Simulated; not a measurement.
# ScAu3 (Fm-3m): convergence test of the k-point mesh, by script

Aim: a convergence test of the k-point mesh, for ScAu3 (Fm-3m), run from a script.

Program: the Python package of the program. Level of theory: DFT PBE, plane waves, PAW. These are calculated values, not measurements.

## (1) The structure

The structure is cubic, space group Fm-3m (No. 225). Conventional cell: a = 6.629 Å, b = 6.629 Å, c = 6.629 Å, α = 90.00°, β = 90.00°, γ = 90.00°. Sc (site symmetry m-3m) is surrounded by 8 Au at 2.87 Å. Au (site symmetry -43m) is surrounded by 4 Sc at 2.87 Å and 4 Au at 2.87 Å. Au (site symmetry m-3m) has 8 Au at 2.87 Å as nearest neighbours.

The script holds or builds the structure itself.

## (2) Script

File scau3_kconv.py:

```python
"""k-point test for ScAu3."""

import warnings

import dft as az
import pandas as pd

params = {
    "xc": "pbe",
    "tolerance": 1e-07,
}


def main() -> None:
    warnings.simplefilter("ignore", az.DeckWarning)

    cell = (
        az.Lattice.fcc(6.628981)
        .space_group(225)
        .atom("Sc", [0.0, 0.0, 0.0])
        .atom("Au", [0.25, 0.75, 0.75])
        .atom("Au", [0.5, 0.0, 0.0])
        .primitive()
    )

    model = (
        cell.calculation()
        .functional(params["xc"])
        .pseudopotentials("paw")
        .occupations(az.OccupationsMethod.FERMI_DIRAC)
        .scf(tolerance=params["tolerance"])
    )

    rows = []
    for value in [(2, 2, 2), (3, 3, 3), (4, 4, 4), (5, 5, 5), (6, 6, 6), (7, 7, 7)]:
        r = model.kpoints(*value).run().report
        rows.append((value, r["free_energy_ev"] / len(r["lattice"]["sites"]), r["n_iterations"], r["n_kpoints"]))

    table = pd.DataFrame(rows, columns=["mesh", "F/atom (eV)", "iterations", "k-points"])
    print(table.round(5).to_string(index=False))

    # the last row is the reference
    for row in rows[:-1]:
        shift = 1000 * (row[1] - rows[-1][1])
        print(f"{row[0]}: {shift:+.2f} meV/atom" + ("  (within 5 meV)" if abs(shift) < 5 else ""))


if __name__ == "__main__":
    main()
```

## (3) The input behind the calls

The engine receives this input (first run):

```yaml
crystal:
  lattice:
    bravais: fcc
    a: 6.628981
  space_group: 225
  atoms:
    - { symbol: Sc, position: [0.0, 0.0, 0.0] }
    - { symbol: Au, position: [0.25, 0.75, 0.75] }
    - { symbol: Au, position: [0.5, 0.0, 0.0] }
  reduce_to_primitive: true
kpoints:
  mp_grid:
    grid: [2, 2, 2]
hamiltonian:
  xc: pbe
  pseudopotentials:
    kind: paw
scf:
  convergence:
    dr2_threshold: 1.0e-07
  occupations:
    method: fermi_dirac
```

## (4) The run

Launch:

```bash
> python scau3_kconv.py
```

Output:

```text
     mesh  F/atom (eV)  iterations  k-points
(2, 2, 2) -10396.45325           7         3
(3, 3, 3) -10396.53398           6         4
(4, 4, 4) -10396.55317           6         8
(5, 5, 5) -10396.54341           6        10
(6, 6, 6) -10396.54791           6        16
(7, 7, 7) -10396.55055           6        20
(2, 2, 2): +97.30 meV/atom
(3, 3, 3): +16.57 meV/atom
(4, 4, 4): -2.62 meV/atom  (within 5 meV)
(5, 5, 5): +7.14 meV/atom
(6, 6, 6): +2.63 meV/atom  (within 5 meV)
```

Run time: 9.9 s. Hardware: 1 thread of Arm Neoverse V1, shared host; peak memory 0.45 GiB.

## (5) Inputs of later runs

The engine's inputs for some of the other runs:

Run 2, against run 1:

```diff
@@ -13 +13 @@
-    grid: [2, 2, 2]
+    grid: [3, 3, 3]
```

Run 3, against run 1:

```diff
@@ -13 +13 @@
-    grid: [2, 2, 2]
+    grid: [4, 4, 4]
```

Run 6, against run 1:

```diff
@@ -13 +13 @@
-    grid: [2, 2, 2]
+    grid: [7, 7, 7]
```

Lines on the test bed's own set-up are left out of the output.

## (6) Run by run

The 6 runs, in the order started:

| run | k mesh | energy from run 6 (meV/atom) | SCF cycles | CPU time (s) |
| --- | --- | --- | --- | --- |
| 1 | [2, 2, 2] | 97.30 | 7 | 0.73 |
| 2 | [3, 3, 3] | 16.57 | 6 | 0.64 |
| 3 | [4, 4, 4] | -2.62 | 6 | 1.2 |
| 4 | [5, 5, 5] | 7.14 | 6 | 1.3 |
| 5 | [6, 6, 6] | 2.63 | 6 | 2.1 |
| 6 | [7, 7, 7] | 0.00 | 6 | 2.6 |

Energies are free energies F = E - TS of the smeared occupations. 

## (7) Summary of results

```
                              quantity           value
                         runs compared               6
       last run but one, from the last  +2.63 meV/atom
within 5 meV/atom of the last run from       [6, 6, 6]
```

From 6×6×6 on it stays within 5 meV an atom of the value at 7×7×7; the first row (2×2×2) is off by 97.3 meV and the last but one by 2.63 meV. That rests on few rows after larger swings, so the series isn't shown to be converged. This holds for F at a smearing of 0.1 eV; a narrower one needs a denser mesh. It goes up and down, since the sum over k-points isn't variational. Reading the output:
- A row within the bound is followed by one outside it, so the series isn't shown to be converged.
- Spin-orbit coupling, which matters for elements this heavy, is left out.
- This cell is a computed structure, which may not be the phase found in nature.
- Shifts are counted from the finest mesh, which is itself no proven limit.
